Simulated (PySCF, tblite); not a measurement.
# C₄H₈B₂BrF: geometry, infrared bands and NMR shifts

Wanted: the infrared bands and NMR shifts of C₄H₈B₂BrF (`FBB(Br)C1CCC1`), by calculation.

Programs: tblite 0.8.0 and PySCF 2.14.0, with density-fitted response routines of our own. Each step states its level of theory. These are calculated values for one molecule in the gas phase, unless marked as measured. Atoms are numbered from 0 throughout.

### 1 Starting geometry

16 atoms, charge 0, multiplicity 1; geometry from: force field or distance geometry start.

Bonds of the start (Å): F0–B1 1.45, B1–B2 1.69, B2–Br3 2.00, B2–C4 1.56, C4–C5 1.53, C5–C6 1.53, C6–C7 1.51, C7–C4 1.52, B1–H8 1.18, C4–H9 1.10, C5–H10 1.11, C5–H11 1.10, C6–H12 1.12, C6–H13 1.10, C7–H14 1.09, C7–H15 1.11.

### 2 Geometry optimisation with GFN2-xTB

The job: settings as JSON, then the geometry in Å.

```
{"job": {"kind": "relax", "xc": "GFN2-xTB", "basis": "xTB"}, "charge": 0, "multiplicity": 1}
F     -2.240900     1.990600    -0.746000
B     -2.366800     0.552500    -0.647200
B     -1.521200    -0.312300     0.528700
Br    -2.551600    -0.679900     2.200200
C      0.002500    -0.003900     0.658400
C      0.611300     0.685000    -0.567800
C      1.880100    -0.079700    -0.201200
C      0.952400    -1.145000     0.342000
H     -2.841200    -0.110600    -1.504000
H      0.296500     0.527700     1.570900
H      0.247300     0.304500    -1.545400
H      0.675300     1.773900    -0.469200
H      2.469800     0.441900     0.601300
H      2.528400    -0.372400    -1.036300
H      1.312100    -1.710300     1.205400
H      0.538700    -1.853000    -0.401200
```

Launch:

```
$ OMP_NUM_THREADS=1 python probes_run.py task.json out
```

One launch serves the whole session: the jobs run in the order shown.

**Question.** This job is followed by: GFN2-xTB harmonic vibrations, gas phase; GIAO PBE0/pcSseg-1 NMR shielding, non-relativistic, gas phase. What will the session give for the following? strongest single infrared mode (GFN2-xTB); zero-point energy (GFN2-xTB); 13C shifts against TMS (PBE0/pcSseg-1, means over atoms taken as alike); 1H shifts against TMS (PBE0/pcSseg-1, means over atoms taken as alike); 19F shifts against CFCl3 (PBE0/pcSseg-1); 11B shifts against BF3·OEt2 (PBE0/pcSseg-1); 79Br shifts against HBr (PBE0/pcSseg-1).

As calculated:

| quantity | value |
| --- | --- |
| strongest single infrared mode (GFN2-xTB) | 1260 cm⁻¹, 205 km/mol |
| zero-point energy (GFN2-xTB) | 74.3 kcal/mol |
| 13C shifts against TMS (PBE0/pcSseg-1, means over atoms taken as alike) | 40.7, 27.9, 20.6 ppm |
| 1H shifts against TMS (PBE0/pcSseg-1, means over atoms taken as alike) | 6.41, 2.77, 2.47, 2.30, 2.19, 1.96 ppm |
| 19F shifts against CFCl3 (PBE0/pcSseg-1) | 20.2 ppm |
| 11B shifts against BF3·OEt2 (PBE0/pcSseg-1) | 91.5, 65.4 ppm |
| 79Br shifts against HBr (PBE0/pcSseg-1) | 552 ppm |

Over 74 steps the energy fell by 1.185 eV; of the close pairs, F0–B1 changed most, 1.447 to 1.320 Å. The lowest mode is slightly imaginary (16i cm⁻¹), a soft motion within the noise of the Hessian, so the minimum is not strictly shown. Unscaled tight-binding wavenumbers are off by several per cent, some by more. Its intensities can rank the bands wrongly. At PBE0/pcSseg-1: The largest span, 1603 ppm, is at Br3, where the paramagnetic term is -1054 ppm. Spin-orbit coupling is left out, which matters for shieldings and couplings at and beside the heavy atoms.

Wall-clock, with 16 atoms in the input: PBE0/pcSseg-1 NMR shielding in PySCF, 65 s, on one thread of Arm Neoverse N1. Time covers all that its run computed. The hosts were shared with other jobs, which can slow a run.
